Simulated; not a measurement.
Consider vertical energies of changing the electron count of CH5AlOS, SMILES O[CH2][AlH][SH] (the Python package of the program (0.2.0)).

`ip.py`
```python
# -*- coding: utf-8 -*-
"""Vertical ionisation energy and electron affinity of CH5AlOS."""

import dft as az
from ase import Atoms


def energy(molecule, charge=0, unpaired=0):
    calc = (
        molecule.calculation()
        .basis(gaussian="def2-SVPD")
        .functional("PBE")
    )
    if charge:
        calc = calc.charge(charge)
    if unpaired:
        calc = calc.spin("collinear", total=unpaired)
    return calc.run(threads=1, backend="cpu").report["free_energy_ev"]


def main():
    atoms = Atoms(["O", "C", "Al", "S", "H", "H", "H", "H", "H"], positions=[
        (-0.0172, 0.6122, -1.8139),
        (0.73, 0.5665, -0.6808),
        (0.09, -0.9364, 0.4677),
        (-1.9038, -0.9143, 1.3283),
        (-0.9212, 1.0603, -1.5575),
        (0.7068, 1.5388, -0.1086),
        (1.8084, 0.3715, -0.9803),
        (1.1514, -2.1299, 0.8029),
        (-1.5559, -0.215, 2.5252),
    ])
    geometry = az.Crystal.molecule_from_ase(atoms)

    # delta-SCF style differences, no relaxation
    parent = energy(geometry, 0, 0)
    cation = energy(geometry, 1, 1)
    print(f"E(N)   = {parent:.5f} eV")
    print(f"E(N-1) = {cation:.5f} eV  (1 unpaired)")
    print(f"vertical ionisation energy {cation - parent:.3f} eV")
    anion = energy(geometry, -1, 1)
    print(f"E(N+1) = {anion:.5f} eV  (1 unpaired)")
    print(f"vertical electron affinity {parent - anion:.3f} eV" + ("" if anion < parent else " (unbound in this basis)"))
    print(f"fundamental gap IP - EA = {cation + anion - 2 * parent:.3f} eV")


if __name__ == "__main__":
    main()
```

What does it cost to change the electron count at this fixed geometry?

At this unrelaxed geometry removing an electron costs 8.16 eV and adding one releases 0.31 eV.

The run itself:

```console
$ python ip.py
E(N)   = -20578.22870 eV
E(N-1) = -20570.06832 eV  (1 unpaired)
vertical ionisation energy 8.160 eV
E(N+1) = -20578.54202 eV  (1 unpaired)
vertical electron affinity 0.313 eV
fundamental gap IP - EA = 7.847 eV
```

The settings weren't tested for convergence. The geometry is a force-field or estimated start, not a minimum of this method, and the basis set is short of its limit. All parts are taken at fixed geometry, without zero-point energy. At an unrelaxed start these energies can be a whole eV from those at the minimum, and a small affinity can change sign. Finished in 18 s on 1 thread of Intel(R) Xeon(R) Platinum 8375C CPU @ 2.90GHz (Ice Lake), on a shared host, peak memory 0.33 GiB.

(A comment or docstring line of the script was reworded after the run, the code is as it ran; lines on the test bed's own set-up are left out of the output.)
